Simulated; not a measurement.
# A bilayer of two ZrSeS sheets of the 1H type, the upper one turned upside down (mirrored in its plane): two sheets slid over each other

Program: an electronic-structure code. Level of theory: DFT PBE+D3(BJ), scalar-relativistic, plane waves, PAW. These are calculated values, not measurements.

### Step 1. The system as given

The structure is trigonal, space group P3m1 (No. 156). The conventional cell has a = 3.697 Å, b = 3.697 Å, c = 32.000 Å, α = 90.00°, β = 90.00°, γ = 120.00°. Zr (site symmetry 3m) has 3 S at 2.75 Å and 3 Se at 2.75 Å as nearest neighbours. Around S (site symmetry 3m) lie 3 Zr at 2.75 Å. Se (site symmetry 3m) has 3 Zr at 2.75 Å as nearest neighbours.

As a file:

```
CELL_PARAMETERS angstrom
3.69706 0.00000 0.00000
-1.84853 3.20175 0.00000
0.00000 0.00000 32.00000
ATOMIC_POSITIONS crystal
Zr 0.00000 0.00000 0.50000
S 0.33333 0.66667 0.55423
Se 0.33333 0.66667 0.44577
```

### Step 7. Setting up the map

Atoms count from 1 in the order of the input.

The upper layer of a bilayer is slid over the lower one; relaxed at each slide: the heights of all atoms; the origin of the map has S5 above S2.

First coordinate, slide of the upper layer along the first cell vector, from S5 above S2: 6 values from 0.000 to 0.833, periodic. Second coordinate, slide of the upper layer along the second cell vector, from S5 above S2: 6 values from 0.000 to 0.833, periodic.

Relaxed at each point: the heights of all atoms. Points are written as (first, second).

The two vectors of the plane (Å): (3.603, 0.000, 0.000); (-1.802, 3.121, 0.000).

(The set-up runs are not shown.)

### Step 8. Point (0/6, 0/6) of the map's two axes

input.yaml reads:

```yaml
crystal:
  lattice:
    - [3.6033653361, 0.0, 0.0]
    - [-1.801682668, 3.1206059202, 0.0]
    - [0.0, 0.0, 24.0249964685]
  atoms:
    - { symbol: Zr, position: [0.0, 0.0, 0.2603761871] }
    - { symbol: S, position: [0.3333333333, 0.6666666667, 0.3231009105] }
    - { symbol: Se, position: [0.3333333333, 0.6666666667, 0.1873049183] }
    - { symbol: Zr, position: [0.0, 0.0, 0.5332137929] }
    - { symbol: S, position: [0.3333333333, 0.6666666667, 0.4704890695] }
    - { symbol: Se, position: [0.3333333333, 0.6666666667, 0.6062850618] }
basis:
  ecutwfc: 420
kpoints:
  mp_grid: { grid: [9, 9, 1] }
hamiltonian:
  xc: pbe
  dispersion: d3bj
scf:
  occupations: { method: gaussian, width: 0.05 }
output:
  forces: true
  eigenvalues: true
relax:
  adjacent_minimum: "off"
  f_tol: 0.003
  max_steps: 20
  constraints: [{ site: 2 }, { sites: [0, 1, 3, 4, 5], fix: xy }]
efield:
  axis: 3
  dipole_correction: true
  ramp_width: 0.04
```

Run with:

```sh
$ dft run input.yaml --threads 1 --pin off --max-ram 3072MiB --backend cpu --events-out ev --progress --plain --runs-dir out
```

**Question.** How long does this run take on 1 thread of Intel Xeon Platinum 8488C (Sapphire Rapids), shared host, and how much memory does it need?

About 59 s, with a peak of 0.56 GiB.
